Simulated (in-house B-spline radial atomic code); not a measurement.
# Bk³⁺: excited configurations

How much energy does it take to promote electrons of Bk³⁺ to other shells? Each configuration is solved by itself and compared with the reference.

Method: scalar-relativistic (spin-free one-electron X2C) RPBE, spin-polarised, spherical fractional occupations, Fermi nucleus, basis-set limit. Code: in-house B-spline radial atomic code version 1.

## Step 1: The system

- element: berkelium (Z = 97)
- charge: +3
- electrons: 94
- configuration: [Rn] 5f8
- Hamiltonian: scalar-relativistic (X2C)
- nucleus: Fermi, rms radius 5.815 fm

Outer shells as boxes (Hund's rule):

[Rn] 5f8
```
[Rn] core
5f [↑↓][↑ ][↑ ][↑ ][↑ ][↑ ][↑ ]
```

Where spins are not typed, each open shell is filled with up spins first.

## Step 2: The base configuration

Input settings:

```ini
Z = 97
electrons = 94.0
configuration = [Rn] 5f8
hamiltonian = x2c
method = rpbe,pbe
spin_polarised = True
nucleus = fermi
rms_radius = 5.815319278795736
mass_number = 247
atomic_mass = 247.070305889
speed_of_light = 137.035999084
```

Main fields of the result record, rounded:

```text
status: converged
scf [iteration, energy, orbital gradient]:
  - [1, -32063.7678746, 1.78]
  - [2, -32076.6867781, 0.78]
  - [3, -32087.9047093, 0.18]
  - [4, -32088.5406258, 0.0496]
  - [5, -32088.5989703, 0.0282]
  - [6, -32088.6134195, 0.00499]
  - [7, -32088.6135632, 0.00309]
  - [8, -32088.6139294, 0.000381]
  - [9, -32088.6139341, 1.33e-05]
  - [10, -32088.6139341, 8.96e-07]
energy [hartree]: {"total": -32088.6139341, "kinetic": 40533.5168079, "nuclear": -83912.4251001, "coulomb": 11828.904015, "xc": -538.609656965}
orbitals [hartree, bohr; first row names the columns]:
  - ["name", "occ", "eps", "<r>", "<r^2>", "<1/r>", "r_max"]
  - ["1s up", 1.0, -4831.1327, 0.011622, 0.00019746, 159.16, 0.0062502]
  - ["1s down", 1.0, -4831.1328, 0.011622, 0.00019746, 159.16, 0.0062502]
  - ["2s up", 1.0, -922.48924, 0.05175, 0.0032507, 38.426, 0.044195]
  - ["2s down", 1.0, -922.48853, 0.05175, 0.0032507, 38.426, 0.044195]
  - ["2p up", 3.0, -759.17977, 0.049057, 0.0029714, 26.644, 0.037603]
  - ["2p down", 3.0, -759.17908, 0.049057, 0.0029714, 26.644, 0.037603]
  - ["3s up", 1.0, -237.68642, 0.13573, 0.021257, 13.411, 0.12639]
  - ["3s down", 1.0, -237.65808, 0.13572, 0.021255, 13.412, 0.12638]
  - ["3p up", 3.0, -192.69523, 0.14056, 0.023056, 10.348, 0.12962]
  - ["3p down", 3.0, -192.66551, 0.14055, 0.023054, 10.349, 0.12961]
  - ["3d up", 5.0, -153.59574, 0.12938, 0.019567, 9.2567, 0.10666]
  - ["3d down", 5.0, -153.57231, 0.12937, 0.019564, 9.2574, 0.10665]
  - ["4s up", 1.0, -63.179912, 0.29369, 0.09754, 5.6182, 0.28092]
  - ["4s down", 1.0, -63.162464, 0.29372, 0.097555, 5.6168, 0.28094]
  - ["4p up", 3.0, -48.407946, 0.31705, 0.11431, 4.559, 0.30111]
  - ["4p down", 3.0, -48.393618, 0.31705, 0.11431, 4.5583, 0.30115]
  - ["4d up", 5.0, -33.705043, 0.32989, 0.12523, 4.0316, 0.30517]
  - ["4d down", 5.0, -33.689162, 0.32985, 0.12519, 4.0314, 0.30521]
  - ["5s up", 1.0, -15.168334, 0.60278, 0.40633, 2.4825, 0.57616]
  - ["5s down", 1.0, -15.081925, 0.60137, 0.40446, 2.4909, 0.57534]
  - ["5p up", 3.0, -10.463609, 0.67762, 0.51543, 2.0436, 0.63956]
  - ["5p down", 3.0, -10.352252, 0.67569, 0.51262, 2.0515, 0.63827]
  - ["4f up", 7.0, -19.026549, 0.32178, 0.12057, 3.6748, 0.26215]
  - ["4f down", 7.0, -19.000121, 0.3217, 0.12048, 3.6748, 0.26226]
  - ["5d up", 5.0, -5.5627427, 0.78986, 0.70818, 1.6875, 0.71934]
  - ["5d down", 5.0, -5.4282756, 0.78772, 0.70495, 1.6944, 0.71705]
  - ["6s up", 1.0, -3.0521038, 1.3124, 1.9216, 1.0382, 1.2082]
  - ["6s down", 1.0, -2.9285603, 1.3251, 1.9605, 1.0255, 1.2135]
  - ["6p up", 3.0, -1.9018621, 1.6054, 2.8898, 0.80945, 1.4402]
  - ["6p down", 3.0, -1.8120158, 1.6331, 2.9928, 0.79276, 1.4554]
  - ["5f up", 7.0, -1.2137587, 1.1515, 1.5972, 1.1474, 0.89168]
  - ["5f down", 1.0, -1.0809409, 1.1816, 1.7022, 1.1292, 0.89]
sum_r [bohr^k]: {"-1": 917.0635, "1": 47.86974, "2": 49.59494}
```

It took 0.2 s on 1 thread, shared host.

## Step 3: [Xe] 4f14 5d9 5f8 6s2 6p6 7p1

Settings: those of step 2 with these lines changed.

```diff
@@ -2,3 +2,3 @@
 electrons = 94.0
-configuration = [Rn] 5f8
+configuration = [Xe] 4f14 5d9 5f8 6s2 6p6 7p1
 hamiltonian = x2c
```

Result record:

```text
status: converged
iterations: 11
energy [hartree]: {"total": -32083.6742304, "kinetic": 40529.1713692, "nuclear": -83861.145521, "coulomb": 11786.2172551, "xc": -537.917333716}
orbitals [hartree, bohr; first row names the columns]:
  - ["name", "occ", "eps", "<r>"]
  - ["1s up", 1.0, -4831.6698, 0.011622]
  - ["1s down", 1.0, -4831.6694, 0.011622]
  - ["2s up", 1.0, -923.03618, 0.05175]
  - ["2s down", 1.0, -923.02587, 0.051749]
  - ["2p up", 3.0, -759.72707, 0.049056]
  - ["2p down", 3.0, -759.71796, 0.049056]
  - ["3s up", 1.0, -238.19879, 0.13573]
  - ["3s down", 1.0, -238.1633, 0.13572]
  - ["3p up", 3.0, -193.20723, 0.14056]
  - ["3p down", 3.0, -193.16985, 0.14055]
  - ["3d up", 5.0, -154.11289, 0.12937]
  - ["3d down", 5.0, -154.07962, 0.12936]
  - ["4s up", 1.0, -63.67996, 0.29366]
  - ["4s down", 1.0, -63.65226, 0.2937]
  - ["4p up", 3.0, -48.905899, 0.31701]
  - ["4p down", 3.0, -48.882401, 0.31701]
  - ["4d up", 5.0, -34.202997, 0.32982]
  - ["4d down", 5.0, -34.176398, 0.32976]
  - ["5s up", 1.0, -15.642138, 0.60189]
  - ["5s down", 1.0, -15.510649, 0.60016]
  - ["5p up", 3.0, -10.921792, 0.67563]
  - ["5p down", 3.0, -10.759777, 0.67363]
  - ["4f up", 7.0, -19.523085, 0.32168]
  - ["4f down", 7.0, -19.484274, 0.32152]
  - ["5d up", 5.0, -5.9924676, 0.78412]
  - ["5d down", 4.0, -5.8081771, 0.7829]
  - ["5f up", 7.0, -1.5598969, 1.0913]
  - ["5f down", 1.0, -1.3904944, 1.1196]
  - ["6s up", 1.0, -3.3456757, 1.289]
  - ["6s down", 1.0, -3.2067514, 1.3041]
  - ["6p up", 3.0, -2.1403517, 1.5578]
  - ["6p down", 3.0, -2.0421286, 1.5844]
  - ["7p up", 1.0, -0.72235908, 3.6377]
sum_r [bohr^k]: {"-1": 916.5365, "1": 49.83679, "2": 60.71036}
energy_minus_base [hartree]: 4.93970369
```

Run time: 0.23 s. Hardware: 1 thread, shared host.

energy_minus_base is the energy less that of the reference run.

## Step 4: Configuration [Xe] 4f13 5d10 5f8 6s2 6p6 6d1

Settings: those of step 3 with these lines changed.

```diff
@@ -2,3 +2,3 @@
 electrons = 94.0
-configuration = [Xe] 4f14 5d9 5f8 6s2 6p6 7p1
+configuration = [Xe] 4f13 5d10 5f8 6s2 6p6 6d1
 hamiltonian = x2c
```

Result record:

```text
status: converged
iterations: 10
energy [hartree]: {"total": -32070.001964, "kinetic": 40518.4548752, "nuclear": -83799.5833335, "coulomb": 11747.9650006, "xc": -536.838506359}
orbitals [hartree, bohr; first row names the columns]:
  - ["name", "occ", "eps", "<r>"]
  - ["1s up", 1.0, -4832.3189, 0.011622]
  - ["1s down", 1.0, -4832.319, 0.011622]
  - ["2s up", 1.0, -923.75474, 0.051753]
  - ["2s down", 1.0, -923.75115, 0.051752]
  - ["2p up", 3.0, -760.4397, 0.04906]
  - ["2p down", 3.0, -760.4364, 0.049059]
  - ["3s up", 1.0, -239.06484, 0.13573]
  - ["3s down", 1.0, -238.98645, 0.13571]
  - ["3p up", 3.0, -194.07128, 0.14056]
  - ["3p down", 3.0, -193.98801, 0.14053]
  - ["3d up", 5.0, -154.96627, 0.12938]
  - ["3d down", 5.0, -154.90022, 0.12934]
  - ["4s up", 1.0, -64.326445, 0.29297]
  - ["4s down", 1.0, -64.237821, 0.29305]
  - ["4p up", 3.0, -49.494774, 0.31596]
  - ["4p down", 3.0, -49.414334, 0.31603]
  - ["4d up", 5.0, -34.761976, 0.32815]
  - ["4d down", 5.0, -34.681256, 0.32822]
  - ["5s up", 1.0, -15.710513, 0.59763]
  - ["5s down", 1.0, -15.59156, 0.5966]
  - ["5p up", 3.0, -10.926293, 0.67019]
  - ["5p down", 3.0, -10.788414, 0.66881]
  - ["4f up", 7.0, -20.130327, 0.31869]
  - ["4f down", 6.0, -20.029602, 0.31883]
  - ["5d up", 5.0, -5.9404563, 0.77613]
  - ["5d down", 5.0, -5.7854297, 0.77487]
  - ["5f up", 7.0, -1.4538219, 1.0809]
  - ["5f down", 1.0, -1.301916, 1.0995]
  - ["6s up", 1.0, -3.2233675, 1.2893]
  - ["6s down", 1.0, -3.087428, 1.2998]
  - ["6p up", 3.0, -2.0286686, 1.5675]
  - ["6p down", 3.0, -1.9216465, 1.5893]
  - ["6d up", 1.0, -0.93550636, 2.2639]
sum_r [bohr^k]: {"-1": 915.9054, "1": 48.69268, "2": 52.21328}
energy_minus_base [hartree]: 18.6119701
```

Wall time 0.2 s (1 thread, shared host).

## Step 5: Run with [Xe] 4f14 5d10 5f8 6s2 6p5 6f1

Settings: those of step 4 with these lines changed.

```diff
@@ -2,3 +2,3 @@
 electrons = 94.0
-configuration = [Xe] 4f13 5d10 5f8 6s2 6p6 6d1
+configuration = [Xe] 4f14 5d10 5f8 6s2 6p5 6f1
 hamiltonian = x2c
```

Result record:

```text
status: converged
iterations: 11
energy [hartree]: {"total": -32087.0920444, "kinetic": 40531.7149014, "nuclear": -83883.9048426, "coulomb": 11803.3870778, "xc": -538.289180976}
orbitals [hartree, bohr; first row names the columns]:
  - ["name", "occ", "eps", "<r>"]
  - ["1s up", 1.0, -4831.4268, 0.011622]
  - ["1s down", 1.0, -4831.425, 0.011622]
  - ["2s up", 1.0, -922.77292, 0.05175]
  - ["2s down", 1.0, -922.77132, 0.05175]
  - ["2p up", 3.0, -759.46436, 0.049056]
  - ["2p down", 3.0, -759.46217, 0.049056]
  - ["3s up", 1.0, -237.96257, 0.13573]
  - ["3s down", 1.0, -237.93239, 0.13572]
  - ["3p up", 3.0, -192.97147, 0.14056]
  - ["3p down", 3.0, -192.93975, 0.14055]
  - ["3d up", 5.0, -153.87196, 0.12938]
  - ["3d down", 5.0, -153.84676, 0.12936]
  - ["4s up", 1.0, -63.455586, 0.29368]
  - ["4s down", 1.0, -63.435992, 0.29372]
  - ["4p up", 3.0, -48.683609, 0.31704]
  - ["4p down", 3.0, -48.667131, 0.31705]
  - ["4d up", 5.0, -33.980622, 0.32988]
  - ["4d down", 5.0, -33.962376, 0.32984]
  - ["5s up", 1.0, -15.443686, 0.6028]
  - ["5s down", 1.0, -15.35111, 0.60139]
  - ["5p up", 3.0, -10.739459, 0.6777]
  - ["5p down", 3.0, -10.621939, 0.67566]
  - ["4f up", 7.0, -19.301646, 0.32178]
  - ["4f down", 7.0, -19.272545, 0.32169]
  - ["5d up", 5.0, -5.8396978, 0.78991]
  - ["5d down", 5.0, -5.6968754, 0.78697]
  - ["5f up", 7.0, -1.4818297, 1.13]
  - ["5f down", 1.0, -1.325918, 1.1463]
  - ["6s up", 1.0, -3.3202053, 1.3037]
  - ["6s down", 1.0, -3.1633592, 1.3129]
  - ["6p up", 3.0, -2.1467046, 1.5757]
  - ["6p down", 2.0, -2.0168011, 1.6018]
  - ["6f up", 1.0, -0.43221656, 4.4832]
sum_r [bohr^k]: {"-1": 916.7701, "1": 50.35764, "2": 67.74864}
energy_minus_base [hartree]: 1.52188977
```

Wall time 0.22 s (1 thread, shared host).

## Step 6: Run with [Xe] 4f14 5d10 5f9 6s2 6p5

Settings: those of step 5 with these lines changed.

```diff
@@ -2,3 +2,3 @@
 electrons = 94.0
-configuration = [Xe] 4f14 5d10 5f8 6s2 6p5 6f1
+configuration = [Xe] 4f14 5d10 5f9 6s2 6p5
 hamiltonian = x2c
```

Result record:

```text
status: converged
iterations: 10
energy [hartree]: {"total": -32087.8751359, "kinetic": 40531.9781385, "nuclear": -83918.1245527, "coulomb": 11837.0055351, "xc": -538.734256763}
orbitals [hartree, bohr; first row names the columns]:
  - ["name", "occ", "eps", "<r>"]
  - ["1s up", 1.0, -4831.0706, 0.011622]
  - ["1s down", 1.0, -4831.0689, 0.011622]
  - ["2s up", 1.0, -922.407, 0.05175]
  - ["2s down", 1.0, -922.40562, 0.05175]
  - ["2p up", 3.0, -759.09898, 0.049056]
  - ["2p down", 3.0, -759.09703, 0.049056]
  - ["3s up", 1.0, -237.58384, 0.13573]
  - ["3s down", 1.0, -237.56022, 0.13572]
  - ["3p up", 3.0, -192.59262, 0.14056]
  - ["3p down", 3.0, -192.56777, 0.14055]
  - ["3d up", 5.0, -153.49407, 0.12937]
  - ["3d down", 5.0, -153.47431, 0.12936]
  - ["4s up", 1.0, -63.079931, 0.29369]
  - ["4s down", 1.0, -63.064393, 0.29372]
  - ["4p up", 3.0, -48.308694, 0.31705]
  - ["4p down", 3.0, -48.295579, 0.31705]
  - ["4d up", 5.0, -33.605565, 0.32989]
  - ["4d down", 5.0, -33.591064, 0.32985]
  - ["5s up", 1.0, -15.06448, 0.60288]
  - ["5s down", 1.0, -14.992033, 0.60178]
  - ["5p up", 3.0, -10.361805, 0.6781]
  - ["5p down", 3.0, -10.269926, 0.67647]
  - ["4f up", 7.0, -18.924347, 0.32179]
  - ["4f down", 7.0, -18.901412, 0.32172]
  - ["5d up", 5.0, -5.468996, 0.79193]
  - ["5d down", 5.0, -5.3567043, 0.78941]
  - ["5f up", 7.0, -1.1535979, 1.1778]
  - ["5f down", 2.0, -1.0299504, 1.1985]
  - ["6s up", 1.0, -3.0135921, 1.3211]
  - ["6s down", 1.0, -2.8851455, 1.3287]
  - ["6p up", 3.0, -1.8826987, 1.6182]
  - ["6p down", 2.0, -1.776105, 1.6435]
sum_r [bohr^k]: {"-1": 917.1221, "1": 47.73117, "2": 49.29291}
energy_minus_base [hartree]: 0.738798239
```

It took 0.2 s on 1 thread, shared host.

## Step 7: [Xe] 4f13 5d10 5f8 6s2 6p6 7d1

Settings: those of step 6 with these lines changed.

```diff
@@ -2,3 +2,3 @@
 electrons = 94.0
-configuration = [Xe] 4f14 5d10 5f9 6s2 6p5
+configuration = [Xe] 4f13 5d10 5f8 6s2 6p6 7d1
 hamiltonian = x2c
```

Result record:

```text
status: converged
iterations: 11
energy [hartree]: {"total": -32069.4537723, "kinetic": 40518.0006679, "nuclear": -83780.3666432, "coulomb": 11729.5214803, "xc": -536.609277298}
orbitals [hartree, bohr; first row names the columns]:
  - ["name", "occ", "eps", "<r>"]
  - ["1s up", 1.0, -4832.5179, 0.011622]
  - ["1s down", 1.0, -4832.518, 0.011622]
  - ["2s up", 1.0, -923.95459, 0.051753]
  - ["2s down", 1.0, -923.95164, 0.051752]
  - ["2p up", 3.0, -760.63967, 0.04906]
  - ["2p down", 3.0, -760.63689, 0.049059]
  - ["3s up", 1.0, -239.2626, 0.13573]
  - ["3s down", 1.0, -239.18412, 0.13571]
  - ["3p up", 3.0, -194.26901, 0.14056]
  - ["3p down", 3.0, -194.18565, 0.14053]
  - ["3d up", 5.0, -155.16419, 0.12938]
  - ["3d down", 5.0, -155.09834, 0.12934]
  - ["4s up", 1.0, -64.523556, 0.29297]
  - ["4s down", 1.0, -64.435234, 0.29305]
  - ["4p up", 3.0, -49.691874, 0.31595]
  - ["4p down", 3.0, -49.611724, 0.31603]
  - ["4d up", 5.0, -34.95905, 0.32815]
  - ["4d down", 5.0, -34.8787, 0.32822]
  - ["5s up", 1.0, -15.906682, 0.59764]
  - ["5s down", 1.0, -15.788404, 0.5966]
  - ["5p up", 3.0, -11.122758, 0.67023]
  - ["5p down", 3.0, -10.985205, 0.66883]
  - ["4f up", 7.0, -20.327234, 0.31869]
  - ["4f down", 6.0, -20.226781, 0.31883]
  - ["5d up", 5.0, -6.1375786, 0.77616]
  - ["5d down", 5.0, -5.9826598, 0.77499]
  - ["5f up", 7.0, -1.6467168, 1.0718]
  - ["5f down", 1.0, -1.4984415, 1.0933]
  - ["6s up", 1.0, -3.414952, 1.284]
  - ["6s down", 1.0, -3.2862249, 1.2973]
  - ["6p up", 3.0, -2.2053261, 1.5494]
  - ["6p down", 3.0, -2.1128607, 1.5757]
  - ["7d up", 1.0, -0.49598599, 4.9075]
sum_r [bohr^k]: {"-1": 915.7074, "1": 51.16458, "2": 72.41513}
energy_minus_base [hartree]: 19.1601618
```

Run time: 0.23 s. Hardware: 1 thread, shared host.

## Step 8: Configuration [Xe] 4f13 5d10 5f8 6s2 6p6 7p1

Settings: those of step 7 with these lines changed.

```diff
@@ -2,3 +2,3 @@
 electrons = 94.0
-configuration = [Xe] 4f13 5d10 5f8 6s2 6p6 7d1
+configuration = [Xe] 4f13 5d10 5f8 6s2 6p6 7p1
 hamiltonian = x2c
```

Result record:

```text
status: converged
iterations: 11
energy [hartree]: {"total": -32069.7149561, "kinetic": 40518.3429086, "nuclear": -83787.1561574, "coulomb": 11735.7469267, "xc": -536.648633862}
orbitals [hartree, bohr; first row names the columns]:
  - ["name", "occ", "eps", "<r>"]
  - ["1s up", 1.0, -4832.4485, 0.011622]
  - ["1s down", 1.0, -4832.4483, 0.011622]
  - ["2s up", 1.0, -923.88711, 0.051753]
  - ["2s down", 1.0, -923.88422, 0.051752]
  - ["2p up", 3.0, -760.57217, 0.04906]
  - ["2p down", 3.0, -760.56931, 0.049059]
  - ["3s up", 1.0, -239.1958, 0.13573]
  - ["3s down", 1.0, -239.11726, 0.13571]
  - ["3p up", 3.0, -194.2022, 0.14056]
  - ["3p down", 3.0, -194.11877, 0.14053]
  - ["3d up", 5.0, -155.09743, 0.12938]
  - ["3d down", 5.0, -155.03158, 0.12934]
  - ["4s up", 1.0, -64.456818, 0.29297]
  - ["4s down", 1.0, -64.368397, 0.29305]
  - ["4p up", 3.0, -49.625161, 0.31596]
  - ["4p down", 3.0, -49.544881, 0.31603]
  - ["4d up", 5.0, -34.892374, 0.32815]
  - ["4d down", 5.0, -34.811902, 0.32822]
  - ["5s up", 1.0, -15.84018, 0.59764]
  - ["5s down", 1.0, -15.721876, 0.5966]
  - ["5p up", 3.0, -11.056243, 0.67025]
  - ["5p down", 3.0, -10.918697, 0.66883]
  - ["4f up", 7.0, -20.260577, 0.31869]
  - ["4f down", 6.0, -20.160027, 0.31883]
  - ["5d up", 5.0, -6.0712864, 0.77622]
  - ["5d down", 5.0, -5.9161795, 0.77501]
  - ["5f up", 7.0, -1.581456, 1.0734]
  - ["5f down", 1.0, -1.4325534, 1.0944]
  - ["6s up", 1.0, -3.3502023, 1.2845]
  - ["6s down", 1.0, -3.2206223, 1.2976]
  - ["6p up", 3.0, -2.1419993, 1.5529]
  - ["6p down", 3.0, -2.0483521, 1.5774]
  - ["7p up", 1.0, -0.72344271, 3.6321]
sum_r [bohr^k]: {"-1": 915.7773, "1": 49.91822, "2": 60.46541}
energy_minus_base [hartree]: 18.8989781
```

Run time: 0.24 s. Hardware: 1 thread, shared host.

## Step 9: Energies above the reference

| net move | configuration | 2|M_S|+1 | energy above the reference (eV) | largest <r> (bohr) |
| --- | --- | --- | --- | --- |
| 6p → 5f | [Xe] 4f14 5d10 5f9 6s2 6p5 | 7 | 20.104 | 1.64 |
| 6p → 6f | [Xe] 4f14 5d10 5f8 6s2 6p5 6f1 | 9 | 41.413 | 4.48 |
| 5d → 7p | [Xe] 4f14 5d9 5f8 6s2 6p6 7p1 | 9 | 134.42 | 3.64 |
| 4f → 6d | [Xe] 4f13 5d10 5f8 6s2 6p6 6d1 | 9 | 506.46 | 2.26 |
| 4f → 7p | [Xe] 4f13 5d10 5f8 6s2 6p6 7p1 | 9 | 514.27 | 3.63 |
| 4f → 7d | [Xe] 4f13 5d10 5f8 6s2 6p6 7d1 | 9 | 521.37 | 4.91 |

What this shows: At the bottom stands 6p → 5f (20.104 eV), at the top 4f → 7d (521.37 eV). 4 of them lie more than 60 % above minus the reference's highest level (29.414 eV), in the range where a state can decay by emitting an electron. The reference has 2|M_S|+1 = 7; 5 of the configurations differ from it in spin. These are spherical averages at the typed spins, not spectroscopic levels.
